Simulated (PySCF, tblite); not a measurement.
# C₅H₁₃B₂N: geometry, infrared bands and NMR shifts

Wanted: the infrared bands and NMR shifts of C₅H₁₃B₂N (`BN(B(C)C)C(=C)C`), by calculation.

The runs use tblite 0.8.0 and PySCF 2.14.0, with density-fitted response routines of our own; the level of theory stands in each step. All values are computed, except where a source is named. Atoms count from 0, in the outputs and in this text.

## Step 1: Starting geometry

21 atoms, charge 0, multiplicity 1; geometry from: force field or distance geometry start.

Bonds of the start (Å): B0–N1 1.55, N1–B2 1.48, B2–C3 1.62, B2–C4 1.57, N1–C5 1.41, C5–C6 1.34, C5–C7 1.48, B0–H8 1.17, B0–H9 1.19, C3–H10 1.10, C3–H11 1.11, C3–H12 1.12, C4–H13 1.13, C4–H14 1.11, C4–H15 1.14, C6–H16 1.08, C6–H17 1.09, C7–H18 1.08, C7–H19 1.13, C7–H20 1.12.

## Step 2: Optimising the geometry with GFN2-xTB

Job settings and geometry (Å):

```
{"job": {"kind": "relax", "xc": "GFN2-xTB", "basis": "xTB"}, "charge": 0, "multiplicity": 1}
B     -0.272000    -2.066100    -0.402800
N      0.029800    -0.586500    -0.057100
B     -1.104500     0.334400     0.175900
C     -2.586400    -0.222200    -0.149000
C     -1.090600     1.844000     0.589800
C      1.397200    -0.262200     0.033200
C      2.251200    -1.241100     0.342300
C      1.982600     1.077800    -0.185800
H      0.159300    -2.562500    -1.375900
H     -0.426700    -2.762300     0.546700
H     -3.357700     0.533600     0.034100
H     -2.613800    -0.642100    -1.172900
H     -2.756100    -1.075400     0.556800
H     -1.013700     2.555800    -0.283400
H     -0.388400     2.097600     1.407800
H     -2.097700     2.119900     1.036300
H      1.928100    -2.251500     0.533000
H      3.315000    -1.029800     0.418900
H      1.290100     1.901500    -0.298500
H      2.719100     1.222500     0.655400
H      2.626600     1.031500    -1.095700
```

The run is started by

```
$ OMP_NUM_THREADS=1 python probes_run.py task.json out
```

One launch serves the whole session: the jobs run in the order shown.

**Question.** This job is followed by: GFN2-xTB harmonic vibrations, gas phase; GIAO PBE0/pcSseg-1 NMR shielding, non-relativistic, gas phase. Predict these results of the whole session: strongest single infrared mode (GFN2-xTB); zero-point energy (GFN2-xTB); 13C shifts against TMS (PBE0/pcSseg-1, means over atoms taken as alike); 1H shifts against TMS (PBE0/pcSseg-1, means over atoms taken as alike); 11B shifts against BF3·OEt2 (PBE0/pcSseg-1); 15N shifts against NH3 (PBE0/pcSseg-1); surface potential, least and greatest.

The runs gave:

| quantity | value |
| --- | --- |
| strongest single infrared mode (GFN2-xTB) | 1342 cm⁻¹, 510 km/mol |
| zero-point energy (GFN2-xTB) | 109.3 kcal/mol |
| 13C shifts against TMS (PBE0/pcSseg-1, means over atoms taken as alike) | 167.0, 114.3, 30.3, 8.7 ppm |
| 1H shifts against TMS (PBE0/pcSseg-1, means over atoms taken as alike) | 5.49, 5.11, 4.78, 1.96, 0.75 ppm |
| 11B shifts against BF3·OEt2 (PBE0/pcSseg-1) | 58.4, 47.5 ppm |
| 15N shifts against NH3 (PBE0/pcSseg-1) | 229.9 ppm |
| surface potential, least and greatest | -0.55 V and 0.80 V |

Relaxing lowered the energy by 1.319 eV in 244 steps; the close pair that moved most is B0–N1, from 1.549 to 1.408 Å. All 57 modes are real, so the xTB geometry is a minimum. The strongest single mode, at 1342 cm⁻¹, moves mainly N1 and B0. Unscaled tight-binding wavenumbers are off by several per cent, some by more. Its intensities can rank the bands wrongly. C5 (alkene carbon bearing nitrogen) lies farthest downfield among carbon, at 167.0 ppm; an sp2 carbon further deshielded by the attached heteroatom. At PBE0/pcSseg-1: The widest tensor belongs to N1: span 287 ppm, with a paramagnetic part of -290 ppm. By nearest atom (PBE0/pcSseg-1), the HOMO sits on C6 39 %; C5 30 % and the LUMO on B0 34 %; B2 24 %.

Wall times with 21 atoms in the input: PBE0/pcSseg-1 NMR shielding in PySCF, 41 s, on one thread of Arm Neoverse V2. Time covers all that its run computed. The hosts were shared with other jobs.
